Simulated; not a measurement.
A first try at a single point from an input written key by key of AlF2H2N, SMILES [NH2][Al]([F])[F], using the program's Python interface.

Script `alf2h2n_deck.py`:
```python
"""Run AlF2H2N from an input written out key by key."""

import dft as az

DECK = """
crystal:
  atoms:
    - { symbol: "N", position_ang: [-0.6694, 0.8768, -0.0189] }
    - { symbol: Al, position_ang: [0.2072, -0.7432, 0.13] }
    - { symbol: F, position_ang: [1.6617, -0.8461, 1.1323] }
    - { symbol: F, position_ang: [-0.3206, -2.1871, -0.7399] }
    - { symbol: H, position_ang: [-0.1661, 1.6219, 0.4885] }
    - { symbol: H, position_ang: [-0.6708, 1.2136, -1.0382] }
basis:
  gaussian: { orbitals: def2-SVP }
hamiltonian:
  xc: r2scan
"""

session = az.Session.from_yaml(DECK)
r = session.plan(threads=1).execute().report

print(f"E = {r['free_energy_ev']:.6f} eV = {r['free_energy_ev'] / 27.211386246:.7f} Ha")
print("converged:", r["converged"], " doubts:", r["published_state_doubts"] or "none")
symbols = ["N", "Al", "F", "F", "H", "H"]
field = r["mean_field"]
print("<S^2> =", round(abs(field["state"]["spin_squared"]), 4), " all-electron relativity setting:", field["relativity"])
print("passes:", field["passes"])
if "symmetry" in field:
    print("occupied orbitals by irrep:", field["symmetry"]["occupied"])
```

Running `python alf2h2n_deck.py` prints:
```text
Traceback (most recent call last):
  File "alf2h2n_deck.py", line 20, in <module>
    session = az.Session.from_yaml(DECK)
dft.RefusalError: YAML parse error: error: line 3 column 3: crystal: missing field `lattice` (a structure is typed as `lattice` and `atoms`, a molecule's as `atoms` in Å alone, or read from a run's directory, `checkpoint`)
 --> <input>:3:3
  |
1 |
2 | crystal:
3 |   atoms:
  |   ^ crystal: missing field `lattice` (a structure is typed as `lattice` and `atoms`, a molecule's as `atoms` in Å alone, or read from a run's directory, `checkpoint`)
4 |     - { symbol: "N", position_ang: [-0.6694, 0.8768, -0.0189] }
5 |     - { symbol: Al, position_ang: [0.2072, -0.7432, 0.13] }
  |
```

Why does it end like this?

The fault: periodic left out. Mended:

```diff
--- before
+++ after
@@ -6,2 +6,3 @@
 crystal:
+  periodic: [false, false, false]
   atoms:
```

With that change:

```console
$ python alf2h2n_deck.py
E = -13546.263405 eV = -497.8159981 Ha
converged: True  doubts: none
<S^2> = 0.0  all-electron relativity setting: none
passes: {'evaluations': 14, 'products': 11}
occupied orbitals by irrep: [{'A': 20}, {'A': 20}]
```

What to keep in mind:
- Total energies depend on the basis set; only differences at equal settings carry meaning.
- The geometry is a force-field or estimated start, not a minimum of this method, and the basis set is short of its limit.
- Hardware and time: 1.2 s on 1 thread of AMD EPYC 9R45 96-Core Processor (Zen 5), on a shared host, peak memory 0.16 GiB.

(Lines on the test bed's own set-up are left out of the output.)
